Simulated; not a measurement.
# Cd2HgSe3: further runs on a relaxed guess

This session takes a relaxed cell of Cd2HgSe3 and sets out to compute bands, density of states and charges and see how the gap depends on the functional.

Method: DFT PBE, scalar-relativistic, plane waves, PAW, unless a step names another level.

1 further run of the same task is left out (it didn't finish).

## (1) The system as given

Symmetry: P6_3mc, No. 186, hexagonal system. The conventional cell has a = 4.399 Å, b = 4.399 Å, c = 21.539 Å, α = 90.00°, β = 90.00°, γ = 120.00°. Cd (site symmetry 3m) has 4 Se at 2.69 to 2.70 Å as nearest neighbours. Cd (site symmetry 3m) has 4 Se at 2.69 Å as nearest neighbours. Around Hg (site symmetry 3m) lie 4 Se at 2.70 to 2.71 Å. Se (site symmetry 3m) is surrounded by 3 Cd at 2.69 Å and 1 Hg at 2.71 Å. Se (site symmetry 3m) has 1 Cd at 2.70 Å and 3 Hg at 2.70 Å as nearest neighbours. Se (site symmetry 3m) has 4 Cd at 2.69 Å as nearest neighbours.

As a file:

```cif
data_structure
_symmetry_space_group_name_H-M 'P 1'
_symmetry_Int_Tables_number 1
_cell_length_a 4.3988
_cell_length_b 4.3988
_cell_length_c 21.5388
_cell_angle_alpha 90.000
_cell_angle_beta 90.000
_cell_angle_gamma 120.000
_cell_volume 360.93
loop_
_atom_site_label
_atom_site_type_symbol
_atom_site_fract_x
_atom_site_fract_y
_atom_site_fract_z
_atom_site_occupancy
Cd1 Cd 0.66667 0.33333 0.49922 1
Cd2 Cd 0.66667 0.33333 0.83360 1
Cd3 Cd 0.33333 0.66667 0.33360 1
Cd4 Cd 0.33333 0.66667 0.99922 1
Hg1 Hg 0.66667 0.33333 0.16706 1
Hg2 Hg 0.33333 0.66667 0.66706 1
Se1 Se 0.66667 0.33333 0.29302 1
Se2 Se 0.66667 0.33333 0.62434 1
Se3 Se 0.66667 0.33333 0.95862 1
Se4 Se 0.33333 0.66667 0.12434 1
Se5 Se 0.33333 0.66667 0.45862 1
Se6 Se 0.33333 0.66667 0.79302 1
```

It is the end of an earlier relaxation with the same method, from a generated guess; it needn't be the stable form of this composition. At a tolerance of 0.05 Å it has space group P6_3mc (No. 186); it has 30.08 Å³/atom, an uncorrected energy of -0.49 eV/atom over the elements.

## (2) Static run: bands, density of states and charges

input.yaml

```yaml
crystal:
  lattice:
    - [4.3987810048, 0.0, 0.0]
    - [-2.1993905024, 3.8094560958, 0.0]
    - [0.0, 0.0, 21.5388148]
  atoms:
    - { symbol: Cd, position: [0.6666666667, 0.3333333333, 0.499217] }
    - { symbol: Cd, position: [0.6666666667, 0.3333333333, 0.8336] }
    - { symbol: Cd, position: [0.3333333333, 0.6666666667, 0.3336] }
    - { symbol: Cd, position: [0.3333333333, 0.6666666667, 0.999217] }
    - { symbol: Hg, position: [0.6666666667, 0.3333333333, 0.167063] }
    - { symbol: Hg, position: [0.3333333333, 0.6666666667, 0.667063] }
    - { symbol: Se, position: [0.6666666667, 0.3333333333, 0.293021] }
    - { symbol: Se, position: [0.6666666667, 0.3333333333, 0.62434] }
    - { symbol: Se, position: [0.6666666667, 0.3333333333, 0.95862] }
    - { symbol: Se, position: [0.3333333333, 0.6666666667, 0.12434] }
    - { symbol: Se, position: [0.3333333333, 0.6666666667, 0.45862] }
    - { symbol: Se, position: [0.3333333333, 0.6666666667, 0.793021] }
basis:
  ecutwfc: 420
kpoints:
  mp_grid: { grid: [12, 12, 2] }
  band_path:
    path:
      - [[0.0, 0.0, 0.0], [0.5, 0.0, 0.0], [0.33333333, 0.33333333, 0.0], [0.0, 0.0, 0.0], [0.0, 0.0, 0.5], [0.5, 0.0, 0.5], [0.33333333, 0.33333333, 0.5], [0.0, 0.0, 0.5]]
      - [[0.5, 0.0, 0.5], [0.5, 0.0, 0.0]]
      - [[0.33333333, 0.33333333, 0.5], [0.33333333, 0.33333333, 0.0]]
    npoints: 10
hamiltonian:
  xc: pbe
scf:
  occupations: { method: gaussian, width: 0.1 }
  n_extra_bands: 30
output:
  forces: true
  stress: true
  eigenvalues: true
  populations: true
  dos: { projected: true, de: 0.02, nscf_kmesh: { grid: [15, 15, 3] } }
  bader: false
  write_density: true
  write_potential: true
  elf: true
  volumetric_format: npy
```

Command:

```bash
> dft run input.yaml --threads 4 --pin off --max-ram 8192MiB --backend cpu --events-out ev --progress --plain --runs-dir out
```

Standard output:

```text
Warning: RAYON_NUM_THREADS=4 ignored (pool sized by the plan → 4); use --threads N
scf.n_extra_bands = 30 over 108 filled bands (N_el = 216.0): the run solves 138 bands
Engine: dft, aarch64-unknown-linux-gnu
Pseudopotentials: kind: paw
Pseudopotential: Cd, paw, valence charge 20, recommended cutoff 420 eV (normal), Cd.paw
Pseudopotential: Hg, paw, valence charge 20, recommended cutoff 420 eV (normal), Hg.paw
Pseudopotential: Se, paw, valence charge 16, recommended cutoff 420 eV (normal), Se.paw
Functional definition: PBE
  parameter kappa = 0.804
  parameter beta = 0.06672455060314922
  exchange = pbe_x(kappa = kappa, mu = beta*pi^2/3)
  correlation = pbe_c(beta = beta)
Crystal: 12 atoms, lattice volume = 360.925 Å³
Basis set: ecut = 420 eV, 7097 PW (Γ), exchange–correlation on 60×60×288 points (8 copies of the dense FFT grid, shifted against one another)
Bands: 138, of which v1, the nominal top of the filled ones, is band 108 counted from 1 (107 counted from 0)
Symmetry: 12 space group operations
Space group: P63mc (ITA 186), of the structure as read, at distance tolerance 7.1e-5 Å
k-points: 38 of 288
Non-local potential: Cd, projectors of the file, l = 0: 3, l = 1: 2, l = 2: 2, l = 3: 1
Non-local potential: Hg, projectors of the file, l = 0: 3, l = 1: 2, l = 2: 2, l = 3: 1
Non-local potential: Se, projectors of the file, l = 0: 2, l = 1: 2, l = 2: 3, l = 3: 1
PAW form: soft (Blöchl's): semilocal exchange-correlation on the pseudo side does not see the compensation charge
PAW one-centre angular grid: Cd, 590 points (default); XC on 64 Gauss nodes
PAW one-centre angular grid: Hg, 590 points (default); XC on 64 Gauss nodes
PAW one-centre angular grid: Se, 590 points (default); XC on 64 Gauss nodes
Initial density: superposition of atomic densities (neutral atoms: chi_scale 0, normalization atom), corrected by the library's trained network
Initial wavefunctions: pseudopotential atomic-orbital guess
Functional: x = pbe(κ = 0.804, μ = 0.2195149727645171), c = pbe(β = 0.06672455060314922)
SCF iter   1: F=—  HF=-93465.041412 eV  |F-HF|=—  |Δ(HF+E_count)|=         —  Δρ=1.08e-3  dr2=8.60e-3  ethr=1.77e-3  ⟨swp⟩=5.2  Hψ=17809  notcnv=0  defer=410
preconditioner: auto → LDOS  [insulator: Δε(μ)=0.686 eV  Ē_g=12.337 eV  σ=0.100 eV  W_gap=0.84  n_scr=94 (ndim 8)  ℏωp=20.3 eV  f_vac=0.219  D(μ)=0.20/eV (n_scr^D=2)  ε∞_Penn≈3.7  β→1.0]
SCF iter   2: F=—  HF=-93465.049344 eV  |F-HF|=—  |Δ(HF+E_count)|=   7.93e-3  Δρ=1.24e-3  dr2=1.47e-2  ethr=3.98e-6  ⟨swp⟩=2.5  Hψ=8881  notcnv=0  defer=498
SCF iter   3: F=—  HF=-93465.045911 eV  |F-HF|=—  |Δ(HF+E_count)|=   3.43e-3  Δρ=4.35e-4  dr2=4.11e-3  ethr=3.98e-6  ⟨swp⟩=2.0  Hψ=7153  notcnv=0  defer=498
SCF iter   4: F=—  HF=-93465.045072 eV  |F-HF|=—  |Δ(HF+E_count)|=   8.39e-4  Δρ=1.54e-4  dr2=1.24e-4  ethr=1.90e-6  ⟨swp⟩=2.0  Hψ=5267  notcnv=0  defer=498
SCF iter   5: F=—  HF=-93465.045012 eV  |F-HF|=—  |Δ(HF+E_count)|=   5.97e-5  Δρ=4.62e-5  dr2=6.99e-6  ethr=5.76e-8  ⟨swp⟩=2.0  Hψ=7153  notcnv=0  defer=498
SCF iter   6: F=—  HF=-93465.045441 eV  |F-HF|=—  |Δ(HF+E_count)|=   4.29e-4  Δρ=2.50e-5  dr2=4.20e-6  ethr=3.24e-9  ⟨swp⟩=2.0  Hψ=8585  notcnv=0  defer=495
SCF iter   7: F=—  HF=-93465.045440 eV  |F-HF|=—  |Δ(HF+E_count)|=   8.71e-7  Δρ=7.36e-6  dr2=6.56e-7  ethr=1.94e-9  ⟨swp⟩=2.0  Hψ=6213  notcnv=0  defer=495
SCF iter   8: F=-93465.045440 eV  HF=-93465.045440 eV  |F-HF|=4.73e-9  |Δ(HF+E_count)|=   1.36e-7  Δρ=2.67e-6  dr2=1.71e-8  ethr=4.63e-11  ⟨swp⟩=13.8  Hψ=40486  notcnv=0
SCF 1 converged in 8 iterations: F = -93465.045440 eV  dr2 = 1.71e-8
NSCF: frozen V_eff on 93 k-points
NSCF: frozen V_eff on 54 k-points
SCF converged after 8 iterations
Free energy (F): -93465.045440 eV
Harris-Foulkes:  -93465.045440 eV  (|F-HF|=4.73e-9)
Internal energy: -93465.044463 eV  (E = F + TS)
E sigma→0 (E₀):  -93465.044951 eV
Entropy (-TS):   -0.000978 eV (-0.081 meV/atom)
Fermi energy:    7.087630 eV
--- Per-component energies (eV) ---
  E_band       = -5472.324829
  E_kinetic    = 3931.548046
  E_local      = -38067.170401  (includes V_loc(G=0)·N_el)
  E_nonlocal   = -3292.885763
  E_hartree    = 17841.052108
  E_xc         = -1768.937734
  E_vxc        = -1994.544525  (∫ρ·V_xc dr)
  E_paw        = -47691.536405  (= ΣΔE_a)
  E_vpaw       = -1731.368354  (= ΣTr[D̂ρ^β])
  E_aug_tail   = -0.001846  (compensation charges beyond the density's cutoff)
  E_ewald      = -24417.112469
  E_smearing   = -0.000978  (= −TS)
  E_closure    = -0.000000  (closes the sum)
  Σ components = -93465.045440   (vs F -93465.045440, Δ=0.00e0)
--- Forces (eV/Å), atoms counted from 1 ---
  atom   1  Cd     0.00000000     0.00000000    -0.00003786
  atom   2  Cd     0.00000000     0.00000000    -0.00055914
  atom   3  Cd     0.00000000    -0.00000000    -0.00055914
  atom   4  Cd     0.00000000    -0.00000000    -0.00003786
  atom   5  Hg     0.00000000     0.00000000    -0.00056965
  atom   6  Hg    -0.00000000    -0.00000000    -0.00056965
  atom   7  Se     0.00000000     0.00000000    -0.00055552
  atom   8  Se    -0.00000000     0.00000000     0.00174920
  atom   9  Se     0.00000000     0.00000000    -0.00002482
  atom  10  Se    -0.00000000    -0.00000000     0.00174920
  atom  11  Se    -0.00000000    -0.00000000    -0.00002482
  atom  12  Se     0.00000000    -0.00000000    -0.00055552
  max |Σ_I F_I| component: 4.45e-6 eV/Å
--- Stress (GPa, compression-positive) ---
       -0.000826       0.000000      -0.000000
        0.000000      -0.000826       0.000000
        0.000000       0.000000       0.001009
  P = ⅓ Tr σ = -0.0002 GPa (-0.002 kbar)
--- Band table (eV; the first three rows and the last of 38) ---
  k-point 0: bands = ["-106.9358", "-106.9358", "-94.7194", "-94.7194", "-94.7048", "-94.7048", "-55.7895", "-55.7895", "-55.7868", "-55.7868", "-55.7868", "-55.7868", "-55.7734", "-55.7734", "-55.7730", "-55.7730", "-55.7730", "-55.7730", "-55.4065", "-55.4065", "-55.4065", "-55.4065", "-55.4024", "-55.4024", "-39.9606", "-39.9606", "-39.9606", "-39.9606", "-39.9408", "-39.9408", "-39.9408", "-39.9408", "-39.9363", "-39.9363", "-39.8044", "-39.8044", "-39.7966", "-39.7966", "-39.7966", "-39.7966", "-39.7785", "-39.7785", "-39.7785", "-39.7785", "-39.7287", "-39.7287", "-39.7287", "-39.7287", "-39.7276", "-39.7276", "-39.7255", "-39.7255", "-39.7255", "-39.7255", "-5.5630", "-5.5227", "-5.3939", "-5.2973", "-5.2296", "-5.1739", "-0.9068", "-0.9068", "-0.9067", "-0.9067", "-0.8746", "-0.8746", "-0.8745", "-0.8745", "-0.8552", "-0.8319", "-0.6363", "-0.6363", "-0.6360", "-0.6360", "-0.6019", "-0.6019", "-0.6013", "-0.6013", "-0.6007", "-0.5749", "0.6150", "0.6150", "0.6150", "0.6150", "0.8316", "0.9231", "1.1316", "1.1316", "1.1316", "1.1316", "2.5895", "3.1930", "3.7202", "4.8661", "5.4135", "6.1873", "6.1873", "6.2862", "6.2862", "6.4438", "6.4438", "6.6287", "6.6287", "6.8584", "6.9288", "6.9288", "6.9768", "7.0170", "7.0170", "8.1134", "8.6861", "8.7068", "8.8852", "9.0433", "12.3501", "12.4085", "12.7074", "12.7074", "12.8327", "12.8327", "12.9398", "12.9398", "12.9632", "13.0818", "13.2874", "13.3606", "13.3606", "13.4703", "13.4703", "13.8228", "13.8228", "14.2407", "15.8720", "16.1516", "16.3175", "16.3190", "16.3190", "16.8887"]
  k-point 1: bands = ["-106.9358", "-106.9358", "-94.7194", "-94.7194", "-94.7048", "-94.7048", "-55.7895", "-55.7895", "-55.7868", "-55.7868", "-55.7868", "-55.7868", "-55.7734", "-55.7734", "-55.7730", "-55.7730", "-55.7730", "-55.7730", "-55.4065", "-55.4065", "-55.4065", "-55.4065", "-55.4024", "-55.4024", "-39.9606", "-39.9606", "-39.9606", "-39.9606", "-39.9408", "-39.9408", "-39.9408", "-39.9408", "-39.9363", "-39.9363", "-39.8044", "-39.8044", "-39.7966", "-39.7966", "-39.7966", "-39.7966", "-39.7785", "-39.7785", "-39.7785", "-39.7785", "-39.7287", "-39.7287", "-39.7287", "-39.7287", "-39.7276", "-39.7276", "-39.7255", "-39.7255", "-39.7255", "-39.7255", "-5.5461", "-5.5461", "-5.3497", "-5.3497", "-5.1943", "-5.1943", "-0.9068", "-0.9068", "-0.9068", "-0.9068", "-0.8746", "-0.8746", "-0.8746", "-0.8746", "-0.8442", "-0.8442", "-0.6362", "-0.6362", "-0.6362", "-0.6362", "-0.6016", "-0.6016", "-0.6016", "-0.6016", "-0.5872", "-0.5872", "0.6150", "0.6150", "0.6150", "0.6150", "0.8748", "0.8748", "1.1316", "1.1316", "1.1316", "1.1316", "2.8147", "2.8147", "4.2625", "4.2625", "6.0598", "6.0598", "6.2248", "6.2248", "6.2248", "6.2248", "6.5419", "6.5419", "6.5419", "6.5419", "6.9792", "6.9792", "6.9792", "6.9792", "7.7089", "7.7089", "8.6728", "8.6728", "9.0096", "9.0096", "12.5325", "12.5325", "12.7072", "12.7072", "12.7464", "12.7464", "12.7464", "12.7464", "13.1189", "13.1189", "13.1189", "13.1189", "13.7008", "13.7008", "13.7008", "13.7008", "13.9100", "13.9100", "15.9653", "15.9653", "16.5037", "16.5037", "16.5037", "16.5037"]
  k-point 2: bands = ["-106.9358", "-106.9358", "-94.7194", "-94.7194", "-94.7048", "-94.7048", "-55.7895", "-55.7895", "-55.7868", "-55.7868", "-55.7868", "-55.7868", "-55.7734", "-55.7734", "-55.7730", "-55.7730", "-55.7730", "-55.7730", "-55.4065", "-55.4065", "-55.4065", "-55.4065", "-55.4024", "-55.4024", "-39.9607", "-39.9607", "-39.9606", "-39.9606", "-39.9408", "-39.9408", "-39.9408", "-39.9408", "-39.9363", "-39.9363", "-39.8044", "-39.8044", "-39.7966", "-39.7966", "-39.7966", "-39.7966", "-39.7785", "-39.7785", "-39.7785", "-39.7785", "-39.7287", "-39.7287", "-39.7287", "-39.7287", "-39.7276", "-39.7276", "-39.7255", "-39.7255", "-39.7255", "-39.7255", "-5.5423", "-5.5032", "-5.3774", "-5.2839", "-5.2181", "-5.1645", "-0.8992", "-0.8991", "-0.8960", "-0.8957", "-0.8696", "-0.8681", "-0.8659", "-0.8658", "-0.8417", "-0.8204", "-0.6401", "-0.6396", "-0.6362", "-0.6360", "-0.6243", "-0.6159", "-0.6013", "-0.6008", "-0.5695", "-0.5528", "0.6241", "0.6243", "0.6297", "0.6297", "0.8431", "0.9298", "1.1269", "1.1277", "1.1319", "1.1319", "2.6246", "3.1975", "3.7250", "4.7806", "5.2774", "5.8739", "6.0094", "6.1066", "6.1067", "6.2128", "6.2451", "6.3701", "6.4785", "6.5725", "6.6852", "6.8630", "6.8704", "6.9621", "7.7184", "8.4114", "8.9544", "8.9994", "9.1802", "9.3412", "12.1403", "12.2234", "12.4459", "12.6815", "12.8085", "12.8206", "12.9091", "12.9525", "13.0225", "13.0553", "13.0714", "13.5033", "13.5769", "13.6086", "13.6535", "13.7392", "13.9718", "14.1533", "15.7406", "16.1883", "16.2536", "16.3687", "16.4006", "16.7627"]
  k-point 37: bands = ["-106.9358", "-106.9358", "-94.7194", "-94.7194", "-94.7048", "-94.7048", "-55.7895", "-55.7895", "-55.7869", "-55.7869", "-55.7868", "-55.7868", "-55.7734", "-55.7734", "-55.7731", "-55.7731", "-55.7731", "-55.7731", "-55.4066", "-55.4066", "-55.4066", "-55.4066", "-55.4023", "-55.4023", "-39.9607", "-39.9607", "-39.9607", "-39.9607", "-39.9408", "-39.9408", "-39.9408", "-39.9408", "-39.9362", "-39.9362", "-39.8044", "-39.8044", "-39.7966", "-39.7966", "-39.7966", "-39.7966", "-39.7785", "-39.7785", "-39.7785", "-39.7785", "-39.7287", "-39.7287", "-39.7287", "-39.7287", "-39.7276", "-39.7276", "-39.7255", "-39.7255", "-39.7255", "-39.7255", "-5.1559", "-5.1559", "-5.0920", "-5.0920", "-5.0658", "-5.0658", "-0.8272", "-0.8272", "-0.7763", "-0.7763", "-0.7499", "-0.7499", "-0.7128", "-0.7128", "-0.6550", "-0.6550", "-0.6472", "-0.6472", "-0.6394", "-0.6394", "-0.6178", "-0.6178", "-0.3794", "-0.3794", "-0.2651", "-0.2651", "0.7962", "0.7962", "1.0126", "1.0126", "1.0234", "1.0234", "1.1092", "1.1092", "1.4390", "1.4390", "2.3973", "2.3973", "3.1193", "3.1193", "3.2117", "3.2117", "4.1782", "4.1782", "4.6948", "4.6948", "5.3154", "5.3154", "5.3470", "5.3470", "5.3925", "5.3925", "5.8801", "5.8801", "9.9698", "9.9698", "10.8488", "10.8488", "11.1526", "11.1526", "11.4991", "11.4991", "12.7329", "12.7329", "12.8293", "12.8293", "13.2468", "13.2468", "13.4185", "13.4185", "13.7578", "13.7578", "14.8824", "14.8824", "14.9903", "14.9903", "15.4290", "15.4290", "15.6801", "15.6801", "15.8968", "15.8968", "16.7316", "16.7316"]
--- Löwdin populations: 12 sites ---
  site symbol       q [e]
     0     Cd     18.7898
     1     Cd     18.7892
     2     Cd     18.7892
     3     Cd     18.7898
     4     Hg     18.9639
     5     Hg     18.9639
     6     Se     16.9794
     7     Se     16.8817
     8     Se     17.0217
     9     Se     16.8817
    10     Se     17.0217
    11     Se     16.9794
  spilling = 0.005318 (of n_electrons = 216.000000)
```

Wall time 5.1 min (4 threads of Arm Neoverse V1, shared host); peak memory 3.2 GiB.

Per atom:

```csv
atom,Löwdin electrons
Cd1,18.79
Cd2,18.79
Cd3,18.79
Cd4,18.79
Hg5,18.96
Hg6,18.96
Se7,16.98
Se8,16.88
Se9,17.02
Se10,16.88
Se11,17.02
Se12,16.98
```

The Löwdin counts miss 1.15 of the 216 electrons, which the atomic orbitals do not span, so they are no charges.

From bands.tsv, the levels nearest the Fermi level at the path's corners, in eV from the Fermi level:

```tsv
point	band 105	band 106	band 107	band 108	band 109	band 110	band 111	band 112
Γ	-0.16	-0.16	-0.11	-0.07	-0.07	1.03	1.60	1.62
M	-1.23	-1.11	-1.05	-0.84	1.91	2.28	2.49	2.90
K	-1.43	-1.43	-1.33	-1.33	2.92	2.92	3.68	3.68
Γ	-0.16	-0.16	-0.11	-0.07	-0.07	1.03	1.60	1.62
A	-0.11	-0.11	-0.11	-0.11	0.62	0.62	1.58	1.58
L	-1.24	-1.24	-0.92	-0.92	2.09	2.09	2.67	2.67
H	-1.70	-1.70	-1.21	-1.21	2.88	2.88	3.76	3.76
A	-0.11	-0.11	-0.11	-0.11	0.62	0.62	1.58	1.58
L	-1.24	-1.24	-0.92	-0.92	2.09	2.09	2.67	2.67
M	-1.23	-1.11	-1.05	-0.84	1.91	2.28	2.49	2.90
H	-1.70	-1.70	-1.21	-1.21	2.88	2.88	3.76	3.76
K	-1.43	-1.43	-1.33	-1.33	2.92	2.92	3.68	3.68
```

States per cell in windows of 1 eV, from dos.tsv and pdos.tsv (zero at the Fermi level):

```csv
from,to,total,Cd 5s,Cd 4d,Hg 5d,Se 4p
-8,-7,38.56,0.08,37.14,0.14,0.84
-7,-6,13.90,0.05,0.11,12.61,0.97
-6,-5,6.10,0.02,0.05,5.73,0.15
-5,-4,5.02,0.68,0.07,0.23,2.67
-4,-3,5.34,1.42,0.12,0.22,3.06
-3,-2,6.20,0.30,0.14,0.15,5.13
-2,-1,13.94,0.14,0.35,0.41,12.34
-1,0,5.51,0.01,0.15,0.26,4.90
0,1,0.11,0.02,0.00,0.00,0.05
1,2,1.23,0.21,0.00,0.01,0.47
2,3,5.75,1.44,0.01,0.01,1.89
3,4,4.71,1.98,0.01,0.01,1.37
4,5,7.11,0.38,0.01,0.01,0.56
5,6,6.95,0.26,0.00,0.01,0.36
```

Below -8 eV lie 121 or so more states.

Density in a lattice plane of the grid's cell (edges 4.40 and 21.54 Å, at 0.333 of the third edge), which holds Cd and Hg and Se.

Values in e/Å³, 12 rows by 6 columns:
```
 0.06  0.02  0.06  0.35  0.76  0.35
 0.14  0.11  0.15  2.82 24.69  3.11
 0.06  0.09  0.06  0.03  0.03  0.03
 0.17  0.25  0.17  0.34  0.64  0.34
 0.06  0.02  0.06  0.36  0.80  0.36
 0.14  0.11  0.15  2.82 24.67  3.11
 0.06  0.09  0.06  0.03  0.03  0.03
 0.14  0.17  0.15  0.37  0.72  0.37
 0.06  0.02  0.06  0.32  0.71  0.33
 0.16  0.10  0.17  3.34 16.40  3.51
 0.06  0.09  0.06  0.04  0.03  0.04
 0.14  0.17  0.15  0.36  0.68  0.36
```
Columns run along the first of these edges and rows up along the second, over one cell in 6 and 12 even steps from the bottom left corner. Atoms in the plane (fractional): Cd at (0.67, 0.50), Cd at (0.67, 0.83), Hg at (0.67, 0.17), Se at (0.67, 0.29), Se at (0.67, 0.62), Se at (0.67, 0.96).

ELF in the same plane.

Ten even steps from ' ' (0.01) to '@' (0.89):
```
++  ++%%::%%
..  ..==++==
..::..==##==
==##==::==::
::==::      
..::....--..
::::--%%##%%
--  --%%##%%
      ......
::++::==@@==
++##++..::..
..::..      
......++##++
==..==%%..%%
::  ::##%%##
..  ..--++--
::++--==**==
--**--..::..
  ..        
::..::%%%%%%
```
Columns run along the first of these edges and rows up along the second, over one cell in 6 and 20 even steps from the bottom left corner. Atoms in the plane (fractional): Cd at (0.67, 0.50), Cd at (0.67, 0.83), Hg at (0.67, 0.17), Se at (0.67, 0.29), Se at (0.67, 0.62), Se at (0.67, 0.96).

Both are smooth fields of the valence electrons: close to the nuclei they are not physical.

The highest ELF values outside the cores: 0.83 in the shell around Se, 0.9 Å from Se.

(Part 1 of 3 ends here.)
